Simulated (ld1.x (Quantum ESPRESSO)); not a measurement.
**A PAW potential for Cd, from input to tests**

Aim: build the potential from the settings below, then test how well it stands in for the atom: other configurations, scattering, ghost states and the plane-wave cutoff that it needs.

The numbers are computed with ld1.x (Quantum ESPRESSO) 7.5 (PBE, scalar-relativistic, spin-unpolarised reference atom).

### Step 1. The design

Typed settings, in words:

```json
{
  "element": "cadmium (Cd, Z = 48)",
  "type": "PAW",
  "frozen core": "[Ar] 3d10",
  "valence charge": "20",
  "reference configuration": "4s2 4p6 4d10 5s1.75 5p0.25",
  "partial waves": "4s (bound): rcut 1.20, rcutus 1.35 bohr; 5s (bound): rcut 1.20, rcutus 1.35 bohr; 4p (bound): rcut 1.65, rcutus 1.90 bohr; 5p (bound): rcut 1.65, rcutus 1.90 bohr; 4d (bound): rcut 1.05, rcutus 1.10 bohr; 4d channel at 0.8 Ry: rcut 1.05, rcutus 1.10 bohr; 4f channel at -0.15 Ry: rcut 1.35, rcutus 1.45 bohr",
  "local potential": "all-electron potential smoothed inside 1.15 bohr (lloc = -1)",
  "core correction": "Bessel-smoothed model core inside 1.05 bohr",
  "augmentation charge": "BESSEL, radius 1.00 bohr"
}
```

The nodes and maxima of the atom's own shells, from an earlier all-electron run, set the scale for the radii.

All-electron outer shells of the reference configuration (PBE, scalar-relativistic, ld1.x):

```json
{"shell": "3p", "level (eV)": "-601.80", "outermost node (bohr)": "0.14", "outermost maximum (bohr)": "0.32"}
{"shell": "3d", "level (eV)": "-394.17", "outermost node (bohr)": "–", "outermost maximum (bohr)": "0.27"}
{"shell": "4s", "level (eV)": "-106.46", "outermost node (bohr)": "0.43", "outermost maximum (bohr)": "0.79"}
{"shell": "4p", "level (eV)": "-67.51", "outermost node (bohr)": "0.43", "outermost maximum (bohr)": "0.84"}
{"shell": "4d", "level (eV)": "-12.26", "outermost node (bohr)": "0.42", "outermost maximum (bohr)": "0.98"}
{"shell": "5s", "level (eV)": "-6.02", "outermost node (bohr)": "1.06", "outermost maximum (bohr)": "2.32"}
{"shell": "5p", "level (eV)": "-1.45", "outermost node (bohr)": "1.20", "outermost maximum (bohr)": "3.29"}
```

### Step 2. The generation run

The input, Cd.in:

```
 &input
   title='Cd', zed=48., rel=1, dft='PBE', iswitch=3,
   config='[Kr] 4d10 4f-2 5s1.75 5p0.25',
   nld=4, rlderiv=2.05, eminld=-10.0, emaxld=5.0, deld=0.04
 /
 &inputp
   pseudotype=3, lpaw=.true., tm=.true., lloc=-1, rcloc=1.15,
   nlcc=.true., new_core_ps=.true., rcore=1.05,
   which_augfun='BESSEL', rmatch_augfun=1.00,
   file_pseudopw='Cd.UPF', file_wfcaegen='ae.wfc', file_wfcncgen='nc.wfc', file_beta='beta', file_chi='chi', file_wfcusgen='us.wfc'
 /
7
4S  1  0   2.00   0.00  1.20  1.35  0.0
5S  2  0   1.75   0.00  1.20  1.35  0.0
4P  2  1   6.00   0.00  1.65  1.90  0.0
5P  3  1   0.25   0.00  1.65  1.90  0.0
4D  3  2  10.00   0.00  1.05  1.10  0.0
4D  3  2   0.00   0.80  1.05  1.10  0.0
4F  4  3  -2.00  -0.15  1.35  1.45  0.0
 &test
   configts(1)='4s2 4p6 4d10 5s1.75 5p0.25'
 /
```

Run with:

```bash
$ ld1.x < Cd.in > Cd.out
```

The output, Cd.out (without the banner and most projector matrices):

```text
     Program LD1 v.7.5

     !!!!!!!!!!!!!!!!!!! WARNING !!!!!!!!!!!!!!!!!!!!!!!
     Message from routine ld1_readin:
     US requires at least two energies per channel 4F
     !!!!!!!!!!!!!!!!!!!!!!!!!!!!!!!!!!!!!!!!!!!!!!!!!!!
     --------------------------- All-electron run ----------------------------

     Cd
     scalar relativistic calculation

     atomic number is 48.00
     dft =PBE   lsd =0 sic =0 latt =0  beta=0.20 tr2=1.0E-14
     Exchange-correlation= PBE
                           (   1   4   3   4   0   0   0)
     mesh =1239 r(mesh) =  99.86297 a.u. xmin = -7.00 dx = 0.01250
     1 Ry =  13.60569312 eV, c = 137.03599908

     n l     nl                  e(Ry)          e(Ha)          e(eV)
     1 0     1S 1( 2.00)     -1949.6478      -974.8239    -26526.3090
     2 0     2S 1( 2.00)      -289.4800      -144.7400     -3938.5761
     2 1     2P 1( 6.00)      -259.7465      -129.8732     -3534.0307
     3 0     3S 1( 2.00)       -53.9846       -26.9923      -734.4983
     3 1     3P 1( 6.00)       -44.2314       -22.1157      -601.7992
     4 0     4S 1( 2.00)        -7.8244        -3.9122      -106.4569
     4 1     4P 1( 6.00)        -4.9618        -2.4809       -67.5087
     3 2     3D 1(10.00)       -28.9706       -14.4853      -394.1651
     4 2     4D 1(10.00)        -0.9012        -0.4506       -12.2609
     5 0     5S 1( 1.75)        -0.4421        -0.2210        -6.0150
     5 1     5P 1( 0.25)        -0.1064        -0.0532        -1.4473

     final scf error:  6.1E-15 reached in  27 iterations

     Etot =  -11189.230616 Ry,   -5594.615308 Ha, -152237.238040 eV

     Ekin =   11643.399113 Ry,    5821.699556 Ha,  158416.515240 eV
     Encl =  -27052.252067 Ry,  -13526.126033 Ha, -368064.639904 eV
     Eh   =    4528.186564 Ry,    2264.093282 Ha,   61609.116800 eV
     Exc  =    -308.564227 Ry,    -154.282113 Ha,   -4198.230176 eV

     normalization and overlap integrals

     s(1S/1S) =  1.000000  <r> =   0.0304  <r2> =    0.0012  r(max) =   0.0196
     s(2S/2S) =  1.000000  <r> =   0.1317  <r2> =    0.0204  r(max) =   0.1112
     s(2P/2P) =  1.000000  <r> =   0.1149  <r2> =    0.0161  r(max) =   0.0888
     s(3S/3S) =  1.000000  <r> =   0.3583  <r2> =    0.1468  r(max) =   0.3259
     s(3P/3P) =  1.000000  <r> =   0.3571  <r2> =    0.1480  r(max) =   0.3178
     s(4S/4S) =  1.000000  <r> =   0.8791  <r2> =    0.8757  r(max) =   0.7916
     s(4P/4P) =  1.000000  <r> =   0.9602  <r2> =    1.0567  r(max) =   0.8427
     s(3D/3D) =  1.000000  <r> =   0.3347  <r2> =    0.1333  r(max) =   0.2668
     s(4D/4D) =  1.000000  <r> =   1.2869  <r2> =    2.0221  r(max) =   0.9790
     s(5S/5S) =  1.000000  <r> =   2.8747  <r2> =    9.5834  r(max) =   2.3194
     s(5P/5P) =  1.000000  <r> =   4.5144  <r2> =   24.7061  r(max) =   3.2914

     ------------------------ End of All-electron run ------------------------

     --------------------- Generating PAW atomic setup --------------------

      Generating local potential from pseudized AE potential:
      Matching radius rcloc =   1.1500

      Local pseudo, rcloc= 1.137 Estimated cut-off energy=    19.52 Ry

      Computing core charge for nlcc:

       r > 1.06 : true rho core
      Core charge pseudized with two Bessel functions
      Integrated core pseudo-charge :   0.94
      Wfc-us  4S rcutus= 1.355  Estimated cut-off energy=    29.66 Ry
      Wfc-us  5S rcutus= 1.355  Estimated cut-off energy=    58.93 Ry
      Wfc-us  4P rcutus= 1.923  Estimated cut-off energy=    24.03 Ry
      Wfc-us  5P rcutus= 1.923  Estimated cut-off energy=    18.18 Ry
      Wfc-us  4D rcutus= 1.109  Estimated cut-off energy=    91.45 Ry
      Wfc-us  4D rcutus= 1.109  Estimated cut-off energy=    95.52 Ry
      Wfc-us  4F rcutus= 1.461  Estimated cut-off energy=    66.46 Ry

     Required augmentation: BESSEL   radius:    1.000000
     Suggested rho cutoff for augmentation: 153.43 Ry

     Estimated PAW energy = -606.027036 Ryd

     The PAW screened D coefficients
    22.71840     8.55378     0.00000     0.00000     0.00000     0.00000
     0.00000
     8.55378     3.13387     0.00000     0.00000     0.00000     0.00000
     0.00000
     0.00000     0.00000    -2.23557    -0.38289     0.00000     0.00000
     0.00000
     0.00000     0.00000    -0.38289     0.05296     0.00000     0.00000
     0.00000
     0.00000     0.00000     0.00000     0.00000     0.54668     0.42189
     0.00000
     0.00000     0.00000     0.00000     0.00000     0.42189     0.33052
     0.00000
     0.00000     0.00000     0.00000     0.00000     0.00000     0.00000
    -0.08977

     The PAW descreened D coefficients (US)
     3.92761     0.75703     0.00000     0.00000     0.00000     0.00000
     0.00000
     0.75703    -0.03711     0.00000     0.00000     0.00000     0.00000
     0.00000
     0.00000     0.00000    17.26541     3.50059     0.00000     0.00000
     0.00000
     0.00000     0.00000     3.50059     0.42514     0.00000     0.00000
     0.00000
     0.00000     0.00000     0.00000     0.00000     0.49343     0.42984
     0.00000
     0.00000     0.00000     0.00000     0.00000     0.42984     0.37833
     0.00000
     0.00000     0.00000     0.00000     0.00000     0.00000     0.00000
     0.32183

     ------------------- End of pseudopotential generation -------------------

     [... the all-electron block is printed once more ...]


     Computing logarithmic derivative in   2.05972
     Computing logarithmic derivative in   2.05972
     Computing the partial wave expansion
     R is outside the sphere for l=    0 j= 0.00
     R is outside the sphere for l=    0 j= 0.00
     R is outside the sphere for l=    1 j= 0.00
     R is outside the sphere for l=    1 j= 0.00
     R is outside the sphere for l=    2 j= 0.00
     R is outside the sphere for l=    2 j= 0.00
     R is outside the sphere for l=    3 j= 0.00

     ---------------------- Testing the pseudopotential ----------------------

     Cd
     scalar relativistic calculation

     atomic number is 48.00   valence charge is 20.00
     dft = SLA  PW   PBX  PBC   lsd =0 sic =0 latt =0  beta=0.20 tr2=1.0E-14
     mesh =1239 r(mesh) =  99.86297 xmin = -7.00 dx = 0.01250

     n l     nl             e AE (Ry)        e PS (Ry)    De AE-PS (Ry)
     1 0     4S   1( 2.00)       -7.82444       -7.82435       -0.00008
     2 1     4P   1( 6.00)       -4.96179       -4.96164       -0.00016
     3 2     4D   1(10.00)       -0.90116       -0.90114       -0.00003
     2 0     5S   1( 1.75)       -0.44209       -0.44207       -0.00002
     3 1     5P   1( 0.25)       -0.10637       -0.10637       -0.00000

     eps = 9.6E-16  iter =  8

     Etot =  -11189.230616 Ry,   -5594.615308 Ha, -152237.238040 eV
     Etotps =  -606.027056 Ry,    -303.013528 Ha,   -8245.418151 eV

     Ekin =     444.455689 Ry,     222.227845 Ha,    6047.127715 eV
     Encl =   -1032.393762 Ry,    -516.196881 Ha,  -14046.432713 eV
     Ehrt =     290.475432 Ry,     145.237716 Ha,    3952.119585 eV
     Ecxc =    -308.564415 Ry,    -154.282207 Ha,   -4198.232738 eV
     (Ecc =      -1.276117 Ry,      -0.638059 Ha,     -17.362458 eV)

     ---------------------- End of pseudopotential test ----------------------
```

It took 3.6 s on 1 thread of Neoverse-V1, shared host. This counts the later configuration tests of the new file too.

All-electron and pseudo partial waves u(r) = r·R(r), from the program's wave files:

| r (bohr) | 5p AE | 5p PS |
| --- | --- | --- |
| 0.095 | -0.0559 | -0.0008 |
| 0.190 | 0.0745 | -0.0029 |
| 0.285 | 0.1056 | -0.0060 |
| 0.380 | 0.0387 | -0.0094 |
| 0.475 | -0.0539 | -0.0122 |
| 0.570 | -0.1282 | -0.0136 |
| 0.665 | -0.1695 | -0.0125 |
| 0.760 | -0.1783 | -0.0082 |
| 0.855 | -0.1614 | 0.0002 |
| 0.950 | -0.1267 | 0.0132 |
| 1.045 | -0.0814 | 0.0310 |
| 1.140 | -0.0306 | 0.0536 |
| 1.235 | 0.0218 | 0.0806 |
| 1.330 | 0.0733 | 0.1113 |
| 1.425 | 0.1226 | 0.1449 |
| 1.520 | 0.1688 | 0.1802 |
| 1.615 | 0.2113 | 0.2162 |
| 1.710 | 0.2500 | 0.2515 |
| 1.805 | 0.2850 | 0.2852 |
| 1.900 | 0.3164 | 0.3164 |
| 1.995 | 0.3443 | 0.3443 |
| 2.090 | 0.3690 | 0.3690 |
| 2.185 | 0.3907 | 0.3907 |
| 2.280 | 0.4096 | 0.4096 |
| 2.375 | 0.4260 | 0.4260 |
| 2.470 | 0.4400 | 0.4400 |

[end of part 1 of 2]
